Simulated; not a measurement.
# C2H5N (ethanimine): MP2/6-311+G(d,p)

Aim: the electronic atomisation energy of C2H5N (ethanimine) at MP2/6-311+G**, from 4 runs. 

The results are computed with an electronic-structure code.

43 further runs of the same task are left out: 43 set aside as unsound or not needed.

### 1 Starting point

C2H5N has 8 atoms, charge 0, and is taken as a singlet. As SMILES, `[H]/N=C\C`. Geometry: relaxed at PBE0-D4/def2-TZVP.

Bond lengths: C1–C2 1.493 Å, C2–N3 1.263 Å, C1–H4 1.094 Å, C1–H5 1.092 Å, C1–H6 1.094 Å, C2–H7 1.095 Å, N3–H8 1.023 Å. Angles: C1–C2–N3 127.9°, C1–C2–H7 115.5°, N3–C2–H7 116.6°, C2–C1–H4 110.3°, C2–C1–H5 111.6°, C2–C1–H6 110.3°, C2–N3–H8 110.6°, H4–C1–H5 109.0°, H4–C1–H6 106.6°, H5–C1–H6 108.9°.

### 2 A single-point energy at MP2/6-311+G(d,p)

The input, input.yaml:

```yaml
crystal:
  periodic: [false, false, false]
  atoms:
    - {symbol: C, position_ang: [-0.471200, 0.591900, -0.316000]}
    - {symbol: C, position_ang: [0.663100, -0.171000, 0.284300]}
    - {symbol: "N", position_ang: [0.697800, -1.395000, 0.593600]}
    - {symbol: H, position_ang: [-0.168400, 1.032800, -1.270700]}
    - {symbol: H, position_ang: [-1.342300, -0.045400, -0.480200]}
    - {symbol: H, position_ang: [-0.756700, 1.422800, 0.336400]}
    - {symbol: H, position_ang: [1.571900, 0.409700, 0.476500]}
    - {symbol: H, position_ang: [-0.194200, -1.845700, 0.376100]}
basis:
  gaussian: {orbitals: 6-311+G_st__st_.json}
correlation: {method: mp2, frozen_orbitals: {C: 1, H: 0, "N": 1}}
accuracy: high
```

The basis set 6-311+G** is read from a file made from the Basis Set Exchange's data (not shown).

Command:

```bash
$ dft run input.yaml --threads 1 --pin off --max-ram 3480MiB --events-out events.jsonl --progress --plain --runs-dir runs
```

Standard output:

```text
Warning: RAYON_NUM_THREADS=1 ignored (pool sized by the plan → 1); use --threads N
Functional definition: HF
  name "HF"
  exchange = exact_x
  correlation = 0
1899 factors; integrals over basis functions are off by at most 3.6e-9 eV
mean field evaluation 1: about -3619.1795 eV, gradient 3.4e1 eV
mean field evaluation 2: about -3619.1848 eV, gradient 3.4e1 eV
mean field evaluation 4: about -3622.1156 eV, gradient 3.9e0 eV
mean field evaluation 8: about -3622.1717 eV, gradient 3.2e-1 eV
mean field -3622.17264763 eV, -133.1123896037 hartree, gradient 3.9e-8 eV, S^2 0.000000; 0 other end points of the search recorded, 0 dependent functions left out
3 core orbitals not correlated: weight in the atoms' cores, before any rotation towards them, 1.000 or more for the frozen orbitals, at most 0.000 for the correlated occupied ones
reference -3622.17264763 eV, -133.1123896037 hartree; 9, 9 occupied and 84, 84 virtual orbitals, 1899 factors
second order -12.83087911 eV of doubles, -0.00000000 eV of singles
Total energy: -3635.00352675 eV, -133.5839157141 hartree
```

It took 2.5 s on 1 thread of Arm Neoverse V1, shared host; peak memory 0.22 GiB.

### 3 The C atom at the same level

The input, input.yaml:

```yaml
crystal:
  periodic: [false, false, false]
  atoms:
    - {symbol: C, position_ang: [0.000000, 0.000000, 0.000000]}
basis:
  gaussian: {orbitals: 6-311+G_st__st_.json}
magnetization: {spin_polarized: true, initial_magnetization: 2}
correlation: {method: mp2, frozen_orbitals: {C: 1}}
accuracy: high
```

The basis set 6-311+G** is read from a file made from the Basis Set Exchange's data (not shown).

Command:

```bash
$ dft run input.yaml --threads 1 --pin off --max-ram 3480MiB --events-out events.jsonl --progress --plain --runs-dir runs
```

Standard output:

```text
Warning: RAYON_NUM_THREADS=1 ignored (pool sized by the plan → 1); use --threads N
[... 4 set-up lines as earlier in the session ...]
169 factors; integrals over basis functions are off by at most 2.6e-9 eV
mean field evaluation 1: about -1025.2324 eV, gradient 6.3e0 eV
mean field evaluation 2: about -1025.2341 eV, gradient 6.3e0 eV
mean field evaluation 4: about -1025.5842 eV, gradient 3.1e-1 eV
mean field evaluation 8: about -1025.5854 eV, gradient 5.6e-4 eV
mean field evaluation 16: about -1025.5854 eV, gradient 1.9e-2 eV
mean field evaluation 32: about -1025.5852 eV, gradient 2.8e-1 eV
mean field -1025.58544423 eV, -37.6895699085 hartree, gradient 1.3e-8 eV, S^2 2.007777; 3 other end points of the search recorded, 0 dependent functions left out
1 core orbitals not correlated: weight in the atoms' cores, before any rotation towards them, 1.000 or more for the frozen orbitals, at most 0.000 for the correlated occupied ones
reference -1025.58544423 eV, -37.6895699085 hartree; 3, 1 occupied and 18, 20 virtual orbitals, 169 factors
second order -1.53210116 eV of doubles, -0.00000000 eV of singles
Total energy: -1027.11754538 eV, -37.7458735875 hartree
```

Run time: 0.08 s. Hardware: 1 thread of Arm Neoverse V1, shared host.

### 4 The H atom: the energy at UHF/6-311+G(d,p)

The input, in.yaml:

```yaml
crystal:
  periodic: [false, false, false]
  atoms:
    - symbol: H
      position_ang: [0.000000, 0.000000, 0.000000]
basis:
  gaussian: {orbitals: 6-311+G_st__st_.json}
magnetization: {spin_polarized: true, initial_magnetization: 1}
hamiltonian: {xc: hf}
accuracy: high
```

The basis set 6-311+G** is read from a file made from the Basis Set Exchange's data (not shown).

Command:

```bash
$ dft run in.yaml --threads 1 --pin off --max-ram 3480MiB --events-out events.jsonl --progress --plain --runs-dir runs
```

Standard output:

```text
Warning: RAYON_NUM_THREADS=1 ignored (pool sized by the plan → 1); use --threads N
[... 4 set-up lines as earlier in the session ...]
21 factors; integrals over basis functions are off by at most 2.5e-9 eV
mean field evaluation 1: about -13.5530 eV, gradient 1.7e0 eV
mean field evaluation 2: about -13.5530 eV, gradient 1.7e0 eV
mean field evaluation 4: about -13.6006 eV, gradient 3.0e-3 eV
mean field evaluation 8: about -13.6005 eV, gradient 1.7e-12 eV
mean field -13.60051793 eV, -0.4998098153 hartree, gradient 8.0e-8 eV, S^2 0.750000; 0 other end points of the search recorded, 0 dependent functions left out
reference -13.60051793 eV, -0.4998098153 hartree; 1, 0 occupied and 5, 6 virtual orbitals, 21 factors
Total energy: -13.60051793 eV, -0.4998098153 hartree
```

Run time: 0.04 s. Hardware: 1 thread of Arm Neoverse V1, shared host.

### 5 The N atom

The input, molecule.yaml:

```yaml
basis:
  gaussian:
    orbitals: 6-311+G_st__st_.json
crystal:
  periodic: [false, false, false]
  atoms:
    - symbol: "N"
      position_ang: [0.000000, 0.000000, 0.000000]
magnetization:
  spin_polarized: true
  initial_magnetization: 3
correlation:
  method: mp2
  frozen_orbitals: {"N": 1}
accuracy: high
```

The basis set 6-311+G** is read from a file made from the Basis Set Exchange's data (not shown).

Run the same way, it converges to -54.47657 Eh (log not shown).

### 6 Outcome

At MP2/6-311+G**, 3 core orbitals frozen:

| quantity | value |
| --- | --- |
| molecule: total energy | -133.58392 Eh |
| molecule: correlation energy (3 core orbitals frozen) | -471.5 mEh |
| C atom: total energy | -37.74587 Eh |
| C atom: correlation energy (1 core orbital frozen) | -56.3 mEh |
| C atom: ⟨S²⟩ of the reference determinant | 2.008 |
| H atom: total energy | -0.49981 Eh |
| H atom: ⟨S²⟩ | 0.750 |
| N atom: total energy | -54.47657 Eh |
| N atom: correlation energy (1 core orbital frozen) | -77.7 mEh |
| N atom: ⟨S²⟩ of the reference determinant | 3.758 |
| electronic atomisation energy | 30.383 eV |

What this shows: Taking the molecule apart into free atoms costs 30.38 eV (701 kcal/mol), before zero-point energy and without spin-orbit coupling.
